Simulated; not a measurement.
# C2H4Cl2 (SMILES CC(Cl)Cl): B2PLYP/cc-pVDZ

Aim: the electronic atomisation energy of C2H4Cl2 at B2PLYP/cc-pVDZ, from 4 runs. 

The results are computed with an electronic-structure code.

50 further runs of the same task are left out: 50 set aside as unsound or not needed.

## (1) The structure to begin with

C2H4Cl2: 8 atoms, total charge 0, spin state singlet. SMILES: `CC(Cl)Cl`. The coordinates come from a PBE0-D4/def2-TZVP relaxation.

Bond lengths: C1–C2 1.504 Å, C2–Cl3 1.777 Å, C2–Cl4 1.777 Å, C1–H5 1.090 Å, C1–H6 1.091 Å, C1–H7 1.091 Å, C2–H8 1.087 Å. Some angles: C1–C2–Cl3 110.8°, C1–C2–Cl4 110.8°, Cl3–C2–Cl4 110.4°, C1–C2–H8 112.5°, Cl3–C2–H8 106.0°, Cl4–C2–H8 106.0°, C2–C1–H5 110.4°, C2–C1–H6 109.6°, C2–C1–H7 109.6°, H5–C1–H6 109.0°.

## (2) The energy at B2PLYP/cc-pVDZ

The input, run.yaml:

```yaml
basis:
  gaussian:
    orbitals: cc-pVDZ
crystal:
  periodic: [false, false, false]
  atoms:
    - {symbol: C, position_ang: [0.213020, 0.798120, -0.002120]}
    - {symbol: C, position_ang: [-0.185930, -0.645420, 0.131760]}
    - {symbol: Cl, position_ang: [1.107800, -1.715690, -0.450970]}
    - {symbol: Cl, position_ang: [-1.697540, -0.967710, -0.745710]}
    - {symbol: H, position_ang: [0.389570, 1.047800, -1.048450]}
    - {symbol: H, position_ang: [-0.583060, 1.435840, 0.385990]}
    - {symbol: H, position_ang: [1.127130, 0.979860, 0.565730]}
    - {symbol: H, position_ang: [-0.370980, -0.932790, 1.163760]}
hamiltonian:
  xc: {name: B2PLYP}
accuracy: high
output: {orbitals: {seedname: orbitals}}
correlation:
  frozen_orbitals: {C: 1, Cl: 5, H: 0}
```

On the command line:

```console
$ dft run run.yaml --threads 1 --pin off --max-ram 3480MiB --events-out events.jsonl --progress --plain --runs-dir runs
```

What it wrote:

```text
Warning: RAYON_NUM_THREADS=1 ignored (pool sized by the plan → 1); use --threads N
Functional definition: B2PLYP
  name "B2PLYP"
  parameter a = 0.53
  parameter c = 0.27
  exchange = (1 - a)*b88_x + a*exact_x
  correlation = (1 - c)*lyp_c + c*(mp2_os + mp2_ss)
2021 factors; integrals over basis functions are off by at most 4.0e-9 eV
mean field evaluation 1: about -27167.3305 eV, gradient 2.6e1 eV
mean field evaluation 2: about -27167.7636 eV, gradient 2.7e1 eV
mean field evaluation 4: about -27169.4599 eV, gradient 1.4e0 eV
mean field evaluation 8: about -27169.4705 eV, gradient 5.0e-2 eV
mean field evaluation 16: about -27169.4705 eV, gradient 1.6e-5 eV
mean field -27169.47053828 eV, -998.4596261532 hartree, gradient 1.6e-8 eV, S^2 0.000000; 0 other end points of the search recorded, 0 dependent functions left out
12 core orbitals not correlated: weight in the atoms' cores, before any rotation towards them, 1.000 or more for the frozen orbitals, at most 0.000 for the correlated occupied ones
reference -27169.47056221 eV, -998.4596270328 hartree; 13, 13 occupied and 59, 59 virtual orbitals, 2021 factors
second order -18.60319640 eV of doubles, -0.00000000 eV of singles
Total energy: -27174.49342524 eV, -998.6442138444 hartree
```

It took 7.5 s on 1 thread of Intel Xeon 6975P-C (Granite Rapids), shared host; peak memory 0.31 GiB.

## (3) The C atom

The input, job.yaml:

```yaml
crystal:
  periodic: [false, false, false]
  atoms:
    - symbol: C
      position_ang: [0.000000, 0.000000, 0.000000]
basis:
  gaussian:
    orbitals: cc-pVDZ
magnetization:
  spin_polarized: true
  initial_magnetization: 2
hamiltonian:
  xc: {name: B2PLYP}
correlation:
  frozen_orbitals: {C: 1}
accuracy: high
```

Run the same way, it converges to -37.81596 Eh (log not shown).

## (4) The Cl atom at the same level

The input, in.yaml:

```yaml
crystal:
  periodic: [false, false, false]
  atoms:
    - symbol: Cl
      position_ang: [0.000000, 0.000000, 0.000000]
basis:
  gaussian: {orbitals: cc-pVDZ}
magnetization: {spin_polarized: true, initial_magnetization: 1}
hamiltonian: {xc: {name: B2PLYP}}
correlation: {frozen_orbitals: {Cl: 5}}
accuracy: high
```

Run the same way, it converges to -459.99967 Eh (log not shown).

## (5) The H atom at the same level

The input, job.yaml:

```yaml
basis:
  gaussian:
    orbitals: cc-pVDZ
crystal:
  periodic: [false, false, false]
  atoms:
    - {symbol: H, position_ang: [0.000000, 0.000000, 0.000000]}
magnetization:
  spin_polarized: true
  initial_magnetization: 1
hamiltonian:
  xc: {name: B2PLYP}
correlation:
  frozen_orbitals: {H: 0}
accuracy: high
```

Run the same way, it converges to -0.49793 Eh (log not shown).

## (6) Outcome

At B2PLYP/cc-pVDZ, 12 core orbitals frozen:

```
                                     quantity          value
                       molecule: total energy  -998.64421 Eh
  molecule: HOMO energy (SCF part's orbitals)       -9.73 eV
  molecule: LUMO energy (SCF part's orbitals)        1.90 eV
molecule: HOMO–LUMO gap (SCF part's orbitals)       11.63 eV
                         C atom: total energy   -37.81596 Eh
                                 C atom: ⟨S²⟩          2.004
                        Cl atom: total energy  -459.99967 Eh
                                Cl atom: ⟨S²⟩          0.753
                         H atom: total energy    -0.49793 Eh
                                 H atom: ⟨S²⟩          0.750
                electronic atomisation energy      27.790 eV
```

In words: Taking the molecule apart into free atoms costs 27.79 eV (2681 kJ/mol), before zero-point energy and without spin-orbit coupling.
